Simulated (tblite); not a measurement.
**C4H5B2F (nido-2,3,4,5-C4B2H6 (F for H, site b on C)) at GFN2-xTB**

Aim: the vertical ionisation energy of C4H5B2F (nido-2,3,4,5-C4B2H6 (F for H, site b on C)) at GFN2-xTB, from 2 runs. 

The results are computed with tblite 0.8.0.

5 further runs of the same task are left out: 1 that didn't finish, 4 set aside as unsound or not needed.

**1. Starting point**

C4H5B2F: 12 atoms, total charge 0, spin state singlet. Geometry: relaxed at GFN2-xTB.

Bond lengths: C1–C2 1.437 Å, C2–C4 1.414 Å, C3–C4 1.432 Å, C1–B5 1.704 Å, C2–B5 1.708 Å, C1–B6 1.526 Å, C3–B6 1.520 Å, C3–F9 1.354 Å, C1–H7 1.078 Å, C2–H8 1.076 Å, C4–H10 1.076 Å, B5–H11 1.155 Å, B6–H12 1.162 Å. Some angles: C1–C2–C4 108.8°, C1–C2–B5 65.0°, C4–C2–B5 66.7°, C2–C1–B5 65.2°, C2–C1–B6 110.9°, B5–C1–B6 71.6°, C2–C4–C3 108.4°, C4–C3–B6 111.7°, C4–C3–F9 117.9°, B6–C3–F9 130.2°.

**2. The charge distribution at GFN2-xTB**

Contents of calc.py:

```python
import json
import numpy as np
from tblite.interface import Calculator

symbols = ["C", "C", "C", "C", "B", "B", "H", "H", "F", "H", "H", "H"]
numbers = np.array([6, 6, 6, 6, 5, 5, 1, 1, 9, 1, 1, 1])
positions = np.array([
    [-0.881750, -0.933570, -0.044560],
    [-1.016880, 0.298600, 0.682890],
    [0.676040, 0.596430, -0.856870],
    [-0.058200, 1.220590, 0.201880],
    [0.566590, -0.338500, 0.628050],
    [0.148880, -0.795760, -1.162120],
    [-1.468100, -1.787290, 0.255500],
    [-1.685100, 0.479760, 1.505990],
    [1.738670, 1.261420, -1.369140],
    [0.133040, 2.203730, 0.594060],
    [1.298280, -0.617740, 1.477290],
    [0.548510, -1.587670, -1.912980],
]) / 0.5291772

xtb = Calculator("GFN2-xTB", numbers, positions, charge=0, uhf=0)
xtb.set("verbosity", 0)
xtb.add("bond-orders")
xtb.add("molecular-multipoles")
res = xtb.singlepoint()

thr = 0.2
print(f"Total energy: {res.get('energy') * 2625.4996:.8f} kJ/mol")
eps = np.atleast_2d(res.get("orbital-energies")) * 27.211386
occ = np.atleast_2d(res.get("orbital-occupations"))
filled = occ.sum(axis=0) if eps.shape[0] == 1 else occ[0]
homo = np.nonzero(filled > 0.5)[0].max()
print("  MO   occupation   energy/eV")
for i in range(max(0, homo - 4), min(eps.shape[1], homo + 5)):
    print(f"{i + 1:4d} {filled[i]:10.4f} {eps[0, i]:12.4f}")
mu = res.get("dipole") * 2.541746
print(f"|mu|: {np.linalg.norm(mu):.4f} D, components " + " ".join(f"{c:.4f}" for c in mu))
q = res.get("charges")
print("atom     charge    atomic energy/Eh")
for i, (s, e) in enumerate(zip(symbols, res.get("energies"))):
    print(f"{s:<2}{i + 1:<3} {q[i]:9.4f} {e:14.6f}")
bo = res.get("bond-orders")
bo = bo[..., 0] if bo.ndim == 3 else bo
print("Bond orders above {}:".format(thr))
for i in range(len(symbols)):
    for k in range(i):
        if bo[i, k] > thr:
            print(f"  {symbols[k]}{k + 1}-{symbols[i]}{i + 1}  {bo[i, k]:.3f}")
print("traceless quadrupole (xx xy yy xz yz zz, e bohr^2):", np.round(res.get("quadrupole"), 4))
out = {k: np.asarray(res.get(k)).tolist() for k in ("energy", "gradient", "charges", "dipole", "orbital-energies", "orbital-occupations", "bond-orders", "energies", "quadrupole")}
out.update(symbols=symbols, positions=(positions * 0.529177210903).tolist())
json.dump(out, open("results.json", "w"))
```

The run is started by

```bash
$ python calc.py
```

What it wrote:

```text
Total energy: -47943.98622908 kJ/mol
  MO   occupation   energy/eV
  13     2.0000     -12.5719
  14     2.0000     -11.6810
  15     2.0000     -11.2969
  16     2.0000     -11.2335
  17     2.0000     -10.3880
  18     0.0000      -5.1415
  19     0.0000      -3.8648
  20     0.0000      -2.5570
  21     0.0000      -1.9176
|mu|: 3.4968 D, components -1.7198 0.0650 3.0440
atom     charge    atomic energy/Eh
C 1     -0.1275      -2.123819
C 2     -0.0372      -2.138677
C 3      0.0769      -2.105368
C 4     -0.0478      -2.138579
B 5      0.2435      -1.204736
B 6      0.1448      -1.265248
H 7      0.0336      -0.500053
H 8      0.0422      -0.496321
F 9     -0.2440      -4.783160
H 10     0.0496      -0.494396
H 11    -0.0595      -0.502741
H 12    -0.0748      -0.507803
Bond orders above 0.2:
  C1-C2  1.161
  C2-C4  1.235
  C3-C4  1.163
  C1-B5  0.609
  C2-B5  0.501
  C3-B5  0.539
  C4-B5  0.478
  C1-B6  1.081
  C3-B6  1.061
  B5-B6  0.334
  C1-H7  0.979
  C2-H8  0.972
  C3-F9  0.950
  C4-H10  0.970
  B5-H11  0.976
  B6-H12  0.978
traceless quadrupole (xx xy yy xz yz zz, e bohr^2): [-1.3419 -4.4405  1.8569  3.1422  4.6389 -0.5149]
```

Run time: 0.12 s. Hardware: 1 thread of Intel Xeon Platinum 8559C (Emerald Rapids), shared host.

Atomic charges (e):

```csv
atom,Mulliken
C1,-0.127
C2,-0.037
C3,+0.077
C4,-0.048
B5,+0.244
B6,+0.145
H7,+0.034
H8,+0.042
F9,-0.244
H10,+0.050
H11,-0.059
H12,-0.075
```

**3. The doublet cation**

Contents of start.xyz:

```xyz
12

C     -0.881750    -0.933570    -0.044560
C     -1.016880     0.298600     0.682890
C      0.676040     0.596430    -0.856870
C     -0.058200     1.220590     0.201880
B      0.566590    -0.338500     0.628050
B      0.148880    -0.795760    -1.162120
H     -1.468100    -1.787290     0.255500
H     -1.685100     0.479760     1.505990
F      1.738670     1.261420    -1.369140
H      0.133040     2.203730     0.594060
H      1.298280    -0.617740     1.477290
H      0.548510    -1.587670    -1.912980
```

Contents of run.py:

```python
import json
import numpy as np
from tblite.interface import Calculator
from tblite.interface import symbols_to_numbers

symbols = list(map(str, np.loadtxt("start.xyz", skiprows=2, usecols=0, dtype=str, ndmin=1)))
numbers = np.array(symbols_to_numbers(symbols))
positions = np.loadtxt("start.xyz", skiprows=2, usecols=(1, 2, 3), ndmin=2) / 0.52917721

calculator = Calculator("GFN2-xTB", numbers, positions, charge=1, uhf=1)
calculator.set("verbosity", 0)
calculator.add("bond-orders")
calculator.add("molecular-multipoles")
sp = calculator.singlepoint()

thr = 0.3
print(f"E(total): {sp.get('energy') * 627.5095:.8f} kcal/mol")
eps = np.atleast_2d(sp.get("orbital-energies")) * 27.211386
occ = np.atleast_2d(sp.get("orbital-occupations"))
filled = occ.sum(axis=0) if eps.shape[0] == 1 else occ[0]
homo = np.nonzero(filled > 0.5)[0].max()
print("  MO   occupation   energy/eV")
for i in range(max(0, homo - 4), min(eps.shape[1], homo + 5)):
    print(f"{i + 1:4d} {filled[i]:10.4f} {eps[0, i]:12.4f}")
mu = sp.get("dipole") * 2.541746
print(f"|mu|: {np.linalg.norm(mu):.4f} D, components " + " ".join(f"{c:.4f}" for c in mu))
q = sp.get("charges")
print("atom     charge    atomic energy/Eh")
for i, (s, e) in enumerate(zip(symbols, sp.get("energies"))):
    print(f"{s:<2}{i + 1:<3} {q[i]:9.4f} {e:14.6f}")
bo = sp.get("bond-orders")
bo = bo[..., 0] if bo.ndim == 3 else bo
print("Wiberg-Mayer bond orders above {}:".format(thr))
for i in range(len(symbols)):
    for k in range(i):
        if bo[i, k] > thr:
            print(f"  {symbols[k]}{k + 1}-{symbols[i]}{i + 1}  {bo[i, k]:.3f}")
print("traceless quadrupole (xx xy yy xz yz zz, e bohr^2):", np.round(sp.get("quadrupole"), 4))
out = {k: np.asarray(sp.get(k)).tolist() for k in ("energy", "gradient", "charges", "dipole", "orbital-energies", "orbital-occupations", "bond-orders", "energies", "quadrupole")}
out.update(symbols=symbols, positions=(positions * 0.529177210903).tolist())
json.dump(out, open("results.json", "w"))
```

The run is started by

```bash
$ python run.py
```

What it wrote:

```text
E(total): -11142.67999169 kcal/mol
  MO   occupation   energy/eV
  13     2.0000     -18.7632
  14     2.0000     -18.0238
  15     2.0000     -17.7397
  16     2.0000     -17.6935
  17     1.0000     -17.0329
  18     0.0000     -11.5735
  19     0.0000     -10.6403
  20     0.0000      -9.2362
  21     0.0000      -8.5973
|mu|: 2.1249 D, components -1.2467 -0.1533 1.7139
atom     charge    atomic energy/Eh
C 1     -0.0753      -2.110636
C 2      0.0119      -2.117308
C 3      0.1410      -2.069060
C 4     -0.0138      -2.124754
B 5      0.2855      -1.153331
B 6      0.2241      -1.201530
H 7      0.1345      -0.449750
H 8      0.1418      -0.445641
F 9     -0.1059      -4.728106
H 10     0.1430      -0.446294
H 11     0.0569      -0.455424
H 12     0.0563      -0.455156
Wiberg-Mayer bond orders above 0.3:
  C1-C3  0.622
  C2-C3  0.485
  C1-C4  0.959
  C2-B5  1.059
  C3-B6  0.976
traceless quadrupole (xx xy yy xz yz zz, e bohr^2): [-1.9574 -1.6494  1.9221 -2.1053  6.9682  0.0354]
```

It took 0.12 s on 1 thread of Intel Xeon Platinum 8559C (Emerald Rapids), shared host.

Atomic charges (e):

```
atom  Mulliken
  C1    -0.075
  C2    +0.012
  C3    +0.141
  C4    -0.014
  B5    +0.285
  B6    +0.224
  H7    +0.135
  H8    +0.142
  F9    -0.106
 H10    +0.143
 H11    +0.057
 H12    +0.056
```

**4. Results**

At GFN2-xTB:

| quantity | value |
| --- | --- |
| singlet C4H5B2F: total energy | -18.26090 Eh |
| singlet C4H5B2F: dipole moment | 3.50 D |
| singlet C4H5B2F: HOMO energy | -10.39 eV |
| singlet C4H5B2F: LUMO energy | -5.14 eV |
| singlet C4H5B2F: HOMO–LUMO gap | 5.25 eV |
| singlet C4H5B2F: largest force on an atom | 0.027 eV/Å |
| doublet cation: total energy | -17.75699 Eh |
| doublet cation: HOMO energy (as the program lists it) | -17.03 eV |
| doublet cation: LUMO energy (as the program lists it) | -11.57 eV |
| doublet cation: largest force on an atom | 3.011 eV/Å |
| vertical ionisation energy (to the doublet cation) | 13.712 eV |

In words: The vertical ionisation energy comes to 13.71 eV (316 kcal/mol). xTB total energies overstate such differences by several eV unless an empirical shift is taken off; none is applied here. Mulliken charges (singlet C4H5B2F) run from -0.24 on F9 to +0.24 on B5. Mulliken charges (doublet cation) run from -0.11 on F9 to +0.29 on B5.
